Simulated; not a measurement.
# HfO2: properties of a relaxed candidate, part 2 of 3

This session takes a relaxed cell of HfO2 and sets out to see whether it has a gap, which orbitals make up the states near it and how charge is shared, tighten the relaxation and test it by its phonons.

DFT PBE, scalar-relativistic, plane waves, PAW. Earlier steps stand in the parts before.

## Step 4: Tight relaxation for the response runs, on the response runs' mesh and smearing

The input, input.yaml:

```yaml
crystal:
  lattice:
    - [-2.0092942, 2.0092942, 5.3227094]
    - [2.0092942, -2.0092942, 5.3227094]
    - [2.0092942, 2.0092942, -5.3227094]
  atoms:
    - { symbol: Hf, position: [0.0, 0.0, 0.0] }
    - { symbol: Hf, position: [0.75, 0.25, 0.5] }
    - { symbol: O, position: [0.79829, 0.79829, 0.0] }
    - { symbol: O, position: [0.95171, 0.45171, 0.5] }
    - { symbol: O, position: [0.54829, 0.04829, 0.5] }
    - { symbol: O, position: [0.20171, 0.20171, 0.0] }
basis:
  ecutwfc: 420
kpoints:
  mp_grid: { grid: [8, 8, 8] }
hamiltonian:
  xc: pbe
scf:
  occupations: { method: fixed }
output:
  forces: true
  stress: true
  eigenvalues: true
  write_density: true
  write_potential: true
  elf: true
  volumetric_format: npy
relax:
  adjacent_minimum: "off"
  f_tol: 0.001
  max_steps: 60
  cell: { stress_tol: 0.01 }
```

Run with:

```console
dft run input.yaml --threads 4 --pin off --max-ram 8192MiB --backend cpu --events-out ev --progress --plain --runs-dir out
```

Standard output:

```text
Warning: RAYON_NUM_THREADS=4 ignored (pool sized by the plan → 4); use --threads N
Engine: dft, aarch64-unknown-linux-gnu
Pseudopotentials: kind: paw
Pseudopotential: Hf, paw, valence charge 26, recommended cutoff 420 eV (normal), Hf.paw
Pseudopotential: O, paw, valence charge 6, recommended cutoff 420 eV (normal), O.paw
Functional definition: PBE
  parameter kappa = 0.804
  parameter beta = 0.06672455060314922
  exchange = pbe_x(kappa = kappa, mu = beta*pi^2/3)
  correlation = pbe_c(beta = beta)
Crystal: 6 atoms, lattice volume = 85.957 Å³
Basis set: ecut = 420 eV, 1661 PW (Γ), exchange–correlation on 90×90×90 points (8 copies of the dense FFT grid, shifted against one another)
Bands: 46, of which v1, the nominal top of the filled ones, is band 38 counted from 1 (37 counted from 0)
Symmetry: 16 space group operations
Space group: I41/amd (ITA 141), of the structure as read, at distance tolerance 4.4e-5 Å
k-points: 59 of 512
Non-local potential: Hf, projectors of the file, l = 0: 3, l = 1: 2, l = 2: 2, l = 3: 3
Non-local potential: O, projectors of the file, l = 0: 2, l = 1: 2, l = 2: 1
PAW form: soft (Blöchl's): semilocal exchange-correlation on the pseudo side does not see the compensation charge
PAW one-centre angular grid: Hf, 590 points (default); XC on 64 Gauss nodes
PAW one-centre angular grid: O, 110 points (default); XC on 64 Gauss nodes
Initial density: superposition of atomic densities (neutral atoms: chi_scale 0, normalization atom), corrected by the library's trained network
Initial wavefunctions: pseudopotential atomic-orbital guess
Functional: x = pbe(κ = 0.804, μ = 0.2195149727645171), c = pbe(β = 0.06672455060314922)
SCF iter   1: F=—  HF=-33723.383250 eV  |F-HF|=—  |Δ(HF+E_count)|=         —  Δρ=2.25e-3  dr2=2.57e-3  ethr=1.77e-3  ⟨swp⟩=3.6  Hψ=7900  notcnv=0  defer=201
preconditioner: auto → Resta (q_TF=auto, 2.673 Å⁻¹)  ε∞=4.6  [insulator: Δε(μ)=4.450 eV  Ē_g=17.849 eV  n_scr=32 (ndim 8)  ℏωp=34.0 eV  f_vac=0.205  ε∞_Penn≈4.6]
SCF iter   2: F=—  HF=-33723.384825 eV  |F-HF|=—  |Δ(HF+E_count)|=   1.58e-3  Δρ=1.18e-3  dr2=5.30e-4  ethr=3.38e-6  ⟨swp⟩=2.4  Hψ=5410  notcnv=0  defer=354
SCF iter   3: F=—  HF=-33723.385432 eV  |F-HF|=—  |Δ(HF+E_count)|=   6.06e-4  Δρ=5.46e-4  dr2=1.50e-4  ethr=6.97e-7  ⟨swp⟩=2.0  Hψ=3398  notcnv=0  defer=343
SCF iter   4: F=—  HF=-33723.385681 eV  |F-HF|=—  |Δ(HF+E_count)|=   2.49e-4  Δρ=6.83e-5  dr2=3.39e-6  ethr=1.97e-7  ⟨swp⟩=2.0  Hψ=4522  notcnv=0  defer=312
SCF iter   5: F=—  HF=-33723.385633 eV  |F-HF|=—  |Δ(HF+E_count)|=   4.81e-5  Δρ=5.13e-5  dr2=1.43e-6  ethr=4.47e-9  ⟨swp⟩=2.0  Hψ=4769  notcnv=0  defer=120
SCF iter   6: F=—  HF=-33723.385634 eV  |F-HF|=—  |Δ(HF+E_count)|=   1.43e-6  Δρ=1.21e-5  dr2=1.09e-7  ethr=1.88e-9  ⟨swp⟩=2.0  Hψ=4350  notcnv=0  defer=120
SCF iter   7: F=-33723.385634 eV  HF=-33723.385634 eV  |F-HF|=7.94e-9  |Δ(HF+E_count)|=   1.24e-7  Δρ=3.42e-6  dr2=1.01e-8  ethr=1.32e-10  ⟨swp⟩=14.6  Hψ=19051  notcnv=0
SCF 1 converged in 7 iterations: F = -33723.385634 eV  dr2 = 1.01e-8
relax step   1: F+E_penalty+E_count = -33723.38563443 eV  Δ(F+E_penalty+E_count) = +0.000e0 eV  max|allowed force component| = 2.523e-5 eV/Å  Δτ_max = 0.0000 Å  P = +0.025 GPa  Ω = 85.957 Å³  (7 SCF iters, dr2 threshold 1.00e-7 eV, accepted)
Crystal: 6 atoms, lattice volume = 85.972 Å³
Initial density: handed on by an earlier stage of this run
Initial wavefunctions: those handed on with the density
iter 1 solved again at ethr=7.78e-10 eV; its pass at ethr=3.10e-3 eV (dr2=5.92e-7 eV) is discarded
SCF iter   1: F=—  HF=-33723.385574 eV  |F-HF|=—  |Δ(HF+E_count)|=         —  Δρ=2.48e-5  dr2=3.72e-7  ethr=7.78e-10  ⟨swp⟩=2.2  Hψ=10080  notcnv=0  defer=6
preconditioner: auto → Resta (q_TF=auto, 2.673 Å⁻¹)  ε∞=4.6  [insulator: Δε(μ)=4.426 eV  Ē_g=17.836 eV  n_scr=32 (ndim 8)  ℏωp=34.0 eV  f_vac=0.208  ε∞_Penn≈4.6]
SCF iter   2: F=—  HF=-33723.385574 eV  |F-HF|=—  |Δ(HF+E_count)|=   3.82e-7  Δρ=1.26e-5  dr2=1.13e-7  ethr=4.89e-10  ⟨swp⟩=2.8  Hψ=4399  notcnv=0  defer=6
SCF iter   3: F=—  HF=-33723.385574 eV  |F-HF|=—  |Δ(HF+E_count)|=   3.77e-9  Δρ=4.69e-6  dr2=2.25e-8  ethr=1.48e-10  ⟨swp⟩=2.8  Hψ=5120  notcnv=0  defer=6
SCF iter   4: F=-33723.385574 eV  HF=-33723.385574 eV  |F-HF|=1.38e-9  |Δ(HF+E_count)|=   1.78e-9  Δρ=1.58e-6  dr2=2.61e-9  ethr=3.98e-12  ⟨swp⟩=7.8  Hψ=18921  notcnv=0
SCF 2 converged in 4 iterations: F = -33723.385574 eV  dr2 = 2.61e-9
relax step   2: F+E_penalty+E_count = -33723.38557372 eV  Δ(F+E_penalty+E_count) = +6.071e-5 eV  max|allowed force component| = 2.154e-4 eV/Å  Δτ_max = 0.0002 Å  P = -0.006 GPa  Ω = 85.972 Å³  energy of the carried Pulay correction = -6.204e-5 eV  (4 SCF iters, dr2 threshold 3.02e-9 eV, accepted)
Initial wavefunctions: pseudopotential atomic-orbital guess (no wavefunctions were taken with the density)
iter 1 solved again at ethr=1.49e-7 eV; its pass at ethr=3.10e-3 eV (dr2=1.14e-4 eV) is discarded
SCF iter   1: F=—  HF=-33723.385687 eV  |F-HF|=—  |Δ(HF+E_count)|=         —  Δρ=2.66e-6  dr2=3.98e-9  ethr=1.49e-7  ⟨swp⟩=3.3  Hψ=14638  notcnv=0  defer=354
eigensolver tolerance schedule: the retry pair's looser diagonalisation over-reported the residual by 28496.91 of it (diagonalisation noise at an unbounded share of the residual, at the tolerance the schedule requests for it); recorded, not acted on — ethr = c·dr2/N_el stays at c = 1.0e-1
preconditioner: auto → Resta (q_TF=auto, 2.673 Å⁻¹)  ε∞=4.6  [insulator: Δε(μ)=4.426 eV  Ē_g=17.839 eV  n_scr=32 (ndim 8)  ℏωp=34.0 eV  f_vac=0.208  ε∞_Penn≈4.6]
SCF iter   2: F=—  HF=-33723.385639 eV  |F-HF|=—  |Δ(HF+E_count)|=   4.76e-5  Δρ=1.45e-6  dr2=1.23e-9  ethr=5.24e-12  ⟨swp⟩=3.8  Hψ=7291  notcnv=0  defer=147
SCF iter   3: F=—  HF=-33723.385639 eV  |F-HF|=—  |Δ(HF+E_count)|=   1.51e-9  Δρ=4.82e-7  dr2=2.34e-10  ethr=1.62e-12  ⟨swp⟩=2.0  Hψ=4241  notcnv=0  defer=147
SCF iter   4: F=—  HF=-33723.385639 eV  |F-HF|=—  |Δ(HF+E_count)|=  1.46e-10  Δρ=3.48e-7  dr2=7.80e-11  ethr=1.00e-12  ⟨swp⟩=2.0  Hψ=3777  notcnv=0  defer=147
SCF iter   5: F=—  HF=-33723.385639 eV  |F-HF|=—  |Δ(HF+E_count)|=  1.46e-11  Δρ=2.50e-7  dr2=4.79e-11  ethr=1.00e-12  ⟨swp⟩=1.0  Hψ=2598  notcnv=0  defer=147
SCF iter   6: F=—  HF=-33723.385639 eV  |F-HF|=—  |Δ(HF+E_count)|=  5.09e-11  Δρ=8.01e-8  dr2=5.79e-12  ethr=1.00e-12  ⟨swp⟩=1.0  Hψ=2598  notcnv=0  defer=147
SCF iter   7: F=-33723.385639 eV  HF=-33723.385639 eV  |F-HF|=0.00e0  |Δ(HF+E_count)|=  7.28e-12  Δρ=3.59e-8  dr2=8.28e-13  ethr=1.00e-12  ⟨swp⟩=11.6  Hψ=12945  notcnv=0
SCF 3 converged in 7 iterations: F = -33723.385639 eV  dr2 = 8.28e-13
relax step   3: F+E_penalty+E_count = -33723.38563931 eV  Δ(F+E_penalty+E_count) = -6.559e-5 eV  max|allowed force component| = 2.084e-4 eV/Å  Δτ_max = 0.0000 Å  P = -0.005 GPa  Ω = 85.972 Å³  stress off target by 7.45e-3 GPa  SCF on the basis re-selected at this cell (its energy is not comparable with the rows above)  (7 SCF iters)
basis re-selected at this cell: Δ(F+E_penalty+E_count) = -6.559e-5 eV, ΔP = +0.001 GPa vs the last step (what re-selecting the basis moved, of the pressure what is left beyond the Pulay correction that the steps carried, after the strain that the cell walked since its last selection, with what the two solves' SCF thresholds leave and, on support functions, any second-order correction that the steps lacked; it is no measure of the basis error at this ecutwfc). This SCF's stress stands 7.45e-3 GPa from its target on what of the cell is left free (relax.cell.stress_tol is 1.00e-2 GPa) and its largest allowed force component is 2.08e-4 eV/Å (relax.f_tol is 1.00e-3 eV/Å): within both
SCF converged after 7 iterations
Free energy (F): -33723.385639 eV
Harris-Foulkes:  -33723.385639 eV  (|F-HF|=0.00e0)
Internal energy: -33723.385639 eV  (E = F + TS)
E sigma→0 (E₀):  -33723.385639 eV
Fermi energy:    9.656034 eV
--- Per-component energies (eV) ---
  E_band       = -297.432978
  E_kinetic    = 1540.325100
  E_local      = -14610.026279  (includes V_loc(G=0)·N_el)
  E_nonlocal   = -2293.717767
  E_hartree    = 6633.585296
  E_xc         = -893.977195
  E_vxc        = -907.190629  (∫ρ·V_xc dr)
  E_paw        = -14487.218088  (= ΣΔE_a)
  E_vpaw       = 2705.996091  (= ΣTr[D̂ρ^β])
  E_aug_tail   = 0.009863  (compensation charges beyond the density's cutoff)
  E_ewald      = -9612.366568
  E_smearing   = -0.000000  (= −TS)
  E_closure    = -0.000000  (closes the sum)
  Σ components = -33723.385639   (vs F -33723.385639, Δ=0.00e0)
--- Forces (eV/Å), atoms counted from 1 ---
  atom   1  Hf    -0.00000000    -0.00000000     0.00000000
  atom   2  Hf     0.00000000    -0.00000000     0.00000000
  atom   3  O      0.00000000    -0.00000000    -0.00020843
  atom   4  O      0.00000000     0.00000000     0.00020843
  atom   5  O     -0.00000000     0.00000000    -0.00020843
  atom   6  O      0.00000000     0.00000000     0.00020843
  max |Σ_I F_I| component: 9.22e-19 eV/Å
--- Stress (GPa, compression-positive) ---
       -0.007450       0.000000       0.000000
        0.000000      -0.007450       0.000000
        0.000000       0.000000       0.001236
  P = ⅓ Tr σ = -0.0046 GPa (-0.046 kbar)
--- Band table (eV; the first three rows and the last of 59) ---
  k-point 0: bands = ["-50.2523", "-50.2265", "-19.3243", "-19.0062", "-19.0062", "-18.9288", "-18.9288", "-18.8061", "-7.3590", "-6.5734", "-6.2931", "-6.2797", "-0.1194", "-0.1194", "-0.1120", "-0.1120", "-0.1045", "-0.0882", "-0.0882", "-0.0846", "-0.0829", "-0.0772", "-0.0727", "-0.0727", "-0.0597", "-0.0445", "6.0973", "6.6286", "6.6286", "7.0969", "7.7585", "8.1986", "8.1986", "8.9732", "9.2197", "9.2197", "9.3892", "9.3892", "14.0816", "15.0447", "15.3317", "16.6336", "16.6336", "16.7583", "16.7583", "18.3665"]
  k-point 1: bands = ["-50.2510", "-50.2272", "-19.3228", "-19.0440", "-19.0245", "-18.9545", "-18.9315", "-18.8035", "-7.2094", "-6.4680", "-6.2115", "-6.1946", "-0.1266", "-0.1127", "-0.1127", "-0.1108", "-0.1049", "-0.0973", "-0.0921", "-0.0857", "-0.0847", "-0.0737", "-0.0728", "-0.0679", "-0.0525", "-0.0286", "6.1273", "6.1512", "6.4108", "7.0866", "7.9284", "8.1223", "8.3794", "8.8390", "8.8846", "8.9091", "9.1093", "9.5053", "14.6339", "15.3700", "15.6406", "16.1803", "16.3034", "16.3871", "16.6196", "18.6618"]
  k-point 2: bands = ["-50.2475", "-50.2293", "-19.3195", "-19.1287", "-19.0669", "-19.0159", "-18.9301", "-18.8106", "-6.8233", "-6.2230", "-6.0080", "-5.9859", "-0.1374", "-0.1161", "-0.1143", "-0.1081", "-0.0996", "-0.0969", "-0.0940", "-0.0913", "-0.0843", "-0.0724", "-0.0698", "-0.0556", "-0.0431", "-0.0049", "5.5684", "6.0421", "6.2107", "7.1923", "7.4316", "7.8509", "7.8960", "7.9376", "8.4591", "8.8827", "9.3149", "9.5792", "15.2805", "15.5647", "15.7253", "15.9490", "15.9840", "17.0431", "17.1072", "18.9085"]
  k-point 58: bands = ["-50.2394", "-50.2394", "-19.0733", "-19.0733", "-19.0324", "-19.0324", "-18.9020", "-18.9020", "-6.8105", "-6.8105", "-6.4444", "-6.4444", "-0.1083", "-0.1083", "-0.1043", "-0.1043", "-0.0946", "-0.0946", "-0.0946", "-0.0946", "-0.0854", "-0.0854", "-0.0739", "-0.0739", "-0.0631", "-0.0631", "6.4595", "6.4595", "6.6152", "6.6152", "8.2292", "8.2292", "8.4750", "8.4750", "8.9333", "8.9333", "9.6560", "9.6560", "14.6511", "14.6511", "16.4086", "16.4086", "16.6957", "16.6957", "17.0111", "17.0111"]
--- Relaxed structure (2 steps of the walk, 2 accepted, 1 SCFs on fresh bases) ---
  F+E_penalty+E_count = -33723.38563931 eV   max|allowed force component| = 2.084e-4 eV/Å   (the final SCF, on the basis selected at the relaxed cell)
  cell:  # Å, volume = 85.9718 Å³
    - [-2.0093272360631254, 2.0093272360631254, 5.3234698387939545]
    - [2.0093272360631254, -2.0093272360631254, 5.3234698387939545]
    - [2.0093272360631254, 2.0093272360631254, -5.3234698387939545]
  atoms:
    - { symbol: Hf, position: [-4.243617970222955e-22, -4.243617970222968e-22, -7.800379860233437e-38] }
    - { symbol: Hf, position: [0.7500000000000001, 0.24999999999999994, 0.5000000000000001] }
    - { symbol: O, position: [0.7983060597864791, 0.7983060597864791, -3.503484572983254e-36] }
    - { symbol: O, position: [0.9516939402135213, 0.45169394021352127, 0.5] }
    - { symbol: O, position: [0.5483060597864788, 0.04830605978647884, 0.5] }
    - { symbol: O, position: [0.20169394021352122, 0.20169394021352122, 2.907237540699315e-36] }
```

Run time: 13 s. Hardware: 4 threads of Arm Neoverse V1, shared host; peak memory 0.57 GiB.

Step by step:

| step | energy from step 1 (eV/cell) | largest force component (eV/Å) | pressure (GPa) | volume (Å³) |
| --- | --- | --- | --- | --- |
| 1 | 0.0000 | 0.0000 | 0.02 | 85.96 |
| 2 | 0.0001 | 0.0002 | -0.01 | 85.97 |
| 3 | 0.0000 | 0.0002 | 0.00 | 85.97 |

Step 1 is the start. Step 3 repeats the geometry before it on a plane-wave basis chosen anew for that cell, so its energy need not be comparable with the rows above.

Lengths and angles in the start's conventional setting:

|  | before | after | change |
| --- | --- | --- | --- |
| a (Å) | 4.019 | 4.019 | 0.0 % |
| b (Å) | 4.019 | 4.019 | 0.0 % |
| c (Å) | 10.645 | 10.647 | 0.0 % |
| volume (Å³/atom) | 14.33 | 14.33 | 0.0 % |
| shortest distance (Å) | 2.074 | 2.074 | 0.0 % |
| space group (0.01 Å) | I4_1/amd | I4_1/amd | same |

Forces and stress were held to the start's 16 operations: a distortion of lower symmetry was not tested.

The maps below are laid out on this run's own conventional cell (a, b, c = 4.019, 4.019, 10.647 Å).

Density in a lattice plane of the grid's cell (edges 4.02 and 10.65 Å, at 0.000 of the third edge), which holds Hf and O.

Values in e/Å³, 12 rows by 6 columns:
```
 1.72  0.44  1.02  4.82  1.02  0.44
 4.87  1.01  0.39  1.43  0.40  1.01
 3.01  0.83  5.53 33.98  5.53  0.82
 0.06  0.06  0.35  1.43  0.35  0.06
 0.01  0.07  0.93  4.82  0.93  0.07
 0.01  0.05  0.61  2.88  0.60  0.05
 0.01  0.02  0.04  0.07  0.04  0.02
 0.06  0.04  0.02  0.01  0.01  0.04
 3.01  0.62  0.05  0.01  0.05  0.62
 4.87  0.93  0.07  0.01  0.07  0.93
 1.72  0.40  0.07  0.07  0.07  0.39
35.50  5.76  0.81  2.88  0.81  5.76
```
Columns run along the first of these edges and rows up along the second, over one cell in 6 and 12 even steps from the bottom left corner. Atoms in the plane (fractional): Hf at (0.00, 0.00), Hf at (0.50, 0.75), O at (0.00, 0.80), O at (0.50, 0.95), O at (0.50, 0.55), O at (0.00, 0.20).

ELF in the same plane.

Values, 12 rows by 6 columns:
```
0.38 0.11 0.71 0.66 0.71 0.11
0.69 0.72 0.10 0.36 0.10 0.72
0.79 0.58 0.71 0.76 0.71 0.58
0.20 0.04 0.12 0.36 0.12 0.05
0.01 0.24 0.79 0.66 0.79 0.24
0.00 0.13 0.75 0.81 0.75 0.13
0.01 0.01 0.09 0.22 0.09 0.01
0.20 0.08 0.01 0.01 0.01 0.08
0.79 0.75 0.13 0.00 0.13 0.75
0.69 0.79 0.25 0.01 0.25 0.79
0.38 0.15 0.05 0.22 0.05 0.15
0.74 0.72 0.59 0.81 0.59 0.72
```
Columns run along the first of these edges and rows up along the second, over one cell in 6 and 12 even steps from the bottom left corner. Atoms in the plane (fractional): Hf at (0.00, 0.00), Hf at (0.50, 0.75), O at (0.00, 0.80), O at (0.50, 0.95), O at (0.50, 0.55), O at (0.00, 0.20).

Both are smooth fields of the valence electrons: close to the nuclei they are not physical.

Maxima of ELF outside the ion cores: 0.84 in the shell around O, 0.6 Å from O.

## Step 5: Force constants and dispersion

The input, input.yaml:

```yaml
crystal:
  lattice:
    - [-2.0093272361, 2.0093272361, 5.3234698388]
    - [2.0093272361, -2.0093272361, 5.3234698388]
    - [2.0093272361, 2.0093272361, -5.3234698388]
  atoms:
    - { symbol: Hf, position: [0.0, 0.0, 0.0] }
    - { symbol: Hf, position: [0.75, 0.25, 0.5] }
    - { symbol: O, position: [0.7983060598, 0.7983060598, 0.0] }
    - { symbol: O, position: [0.9516939402, 0.4516939402, 0.5] }
    - { symbol: O, position: [0.5483060598, 0.0483060598, 0.5] }
    - { symbol: O, position: [0.2016939402, 0.2016939402, 0.0] }
basis:
  ecutwfc: 420
kpoints:
  mp_grid: { grid: [8, 8, 8] }
hamiltonian:
  xc: pbe
scf:
  occupations: { method: fixed }
output:
  eigenvalues: true
phonons:
  method: dfpt
  dielectric: true
  rigid_motions: translations
  eigenvectors: true
  qmesh: [4, 4, 4]
  temperatures: { t_max: 1000, t_step: 100 }
  qpath:
    path:
      - [[0.0, 0.0, 0.0], [0.0, 0.0, 0.5], [0.25, 0.25, 0.25], [0.0, 0.5, 0.0], [0.0, 0.0, 0.0], [0.5, 0.5, -0.5], [0.28561654, 0.71438346, -0.28561654]]
      - [[-0.28561654, 0.28561654, 0.28561654], [0.0, 0.0, 0.0]]
      - [[0.0, 0.0, 0.5], [-0.07123308, 0.07123308, 0.5]]
      - [[0.5, 0.5, -0.07123308], [0.5, 0.5, -0.5]]
    npoints: 8
```

Run with:

```console
dft run input.yaml --threads 4 --pin off --max-ram 8192MiB --backend cpu --events-out ev --progress --plain --runs-dir out
```

Standard output:

```text
Warning: phonons: the dynamical matrix that this run interpolates holds no multipole term above the dipole-dipole one, and a site of this crystal is no centre of inversion, so its interpolated transverse optical and acoustic branches and sound speeds can stay off near Gamma, and the density of states and the thermodynamics with them. What a run solves at a wave vector of phonons.qpoints, Gamma apart, where the deck admits one, is free of this, and under fd what a larger phonons.supercell samples
Warning: RAYON_NUM_THREADS=4 ignored (pool sized by the plan → 4); use --threads N
[... 9 set-up lines as earlier in the session ...]
Crystal: 6 atoms, lattice volume = 85.972 Å³
Basis set: ecut = 420 eV, 1661 PW (Γ), exchange–correlation on 96×96×96 points (8 copies of the dense FFT grid, shifted against one another)
Bands: 46, of which v1, the nominal top of the filled ones, is band 38 counted from 1 (37 counted from 0)
[... 1 set-up line as earlier in the session ...]
k-points: 260 of 512 (irreducible under 1 space group operation, time reversal used)
[... 8 set-up lines as earlier in the session ...]
SCF iter   1: F=—  HF=-33723.383262 eV  |F-HF|=—  |Δ(HF+E_count)|=         —  Δρ=2.25e-3  dr2=2.58e-3  ethr=1.77e-3  ⟨swp⟩=3.6  Hψ=34748  notcnv=0  defer=844
preconditioner: auto → Resta (q_TF=auto, 2.673 Å⁻¹)  ε∞=4.6  [insulator: Δε(μ)=4.450 eV  Ē_g=17.848 eV  n_scr=32 (ndim 8)  ℏωp=34.0 eV  f_vac=0.206  ε∞_Penn≈4.6]
SCF iter   2: F=—  HF=-33723.384829 eV  |F-HF|=—  |Δ(HF+E_count)|=   1.57e-3  Δρ=1.18e-3  dr2=5.31e-4  ethr=3.39e-6  ⟨swp⟩=2.5  Hψ=23798  notcnv=0  defer=1560
SCF iter   3: F=—  HF=-33723.385434 eV  |F-HF|=—  |Δ(HF+E_count)|=   6.05e-4  Δρ=5.47e-4  dr2=1.51e-4  ethr=6.98e-7  ⟨swp⟩=2.0  Hψ=15042  notcnv=0  defer=1516
SCF iter   4: F=—  HF=-33723.385685 eV  |F-HF|=—  |Δ(HF+E_count)|=   2.51e-4  Δρ=6.82e-5  dr2=3.38e-6  ethr=1.98e-7  ⟨swp⟩=2.0  Hψ=19874  notcnv=0  defer=1409
SCF iter   5: F=—  HF=-33723.385638 eV  |F-HF|=—  |Δ(HF+E_count)|=   4.73e-5  Δρ=5.11e-5  dr2=1.42e-6  ethr=4.45e-9  ⟨swp⟩=2.0  Hψ=21129  notcnv=0  defer=508
SCF iter   6: F=—  HF=-33723.385639 eV  |F-HF|=—  |Δ(HF+E_count)|=   1.39e-6  Δρ=1.23e-5  dr2=1.14e-7  ethr=1.87e-9  ⟨swp⟩=2.0  Hψ=19142  notcnv=0  defer=508
SCF iter   7: F=—  HF=-33723.385639 eV  |F-HF|=—  |Δ(HF+E_count)|=   1.28e-7  Δρ=3.41e-6  dr2=1.03e-8  ethr=1.50e-10  ⟨swp⟩=2.0  Hψ=20490  notcnv=0  defer=508
SCF iter   8: F=—  HF=-33723.385639 eV  |F-HF|=—  |Δ(HF+E_count)|=   1.13e-8  Δρ=5.00e-7  dr2=3.20e-10  ethr=1.35e-11  ⟨swp⟩=2.0  Hψ=20838  notcnv=0  defer=508
SCF iter   9: F=-33723.385639 eV  HF=-33723.385639 eV  |F-HF|=1.09e-10  |Δ(HF+E_count)|=  6.11e-10  Δρ=2.13e-7  dr2=6.37e-11  ethr=1.00e-12  ⟨swp⟩=12.7  Hψ=70955  notcnv=0
SCF 1 converged in 9 iterations: F = -33723.385639 eV  dr2 = 6.37e-11
NSCF: frozen V_eff on 3 k-points
DFPT response loops at Γ: preconditioner auto → none (the input reference at scf.mixing.eps_inf says where Resta's filter doesn't serve); β = 0.50; Broyden in place of MSR1
NSCF: frozen V_eff on 59 k-points
NSCF: frozen V_eff on 576 k-points
DFPT response loops at q = (0, 0, 0.25) (fractional): mixed as the last ones told, above
NSCF: frozen V_eff on 300 k-points
DFPT response loops at q = (0, 0, -0.5) (fractional): mixed as the last ones told, above
NSCF: frozen V_eff on 576 k-points
DFPT response loops at q = (0, 0.25, 0) (fractional): mixed as the last ones told, above
NSCF: frozen V_eff on 1024 k-points
DFPT response loops at q = (0, 0.25, 0.25) (fractional): mixed as the last ones told, above
NSCF: frozen V_eff on 300 k-points
DFPT response loops at q = (0, -0.5, 0) (fractional): mixed as the last ones told, above
NSCF: frozen V_eff on 1024 k-points
DFPT response loops at q = (0, -0.5, 0.25) (fractional): mixed as the last ones told, above
```

It took 56 min on 4 threads of Arm Neoverse V1, shared host.

It was stopped at the time limit.

[end of part 2 of 3]
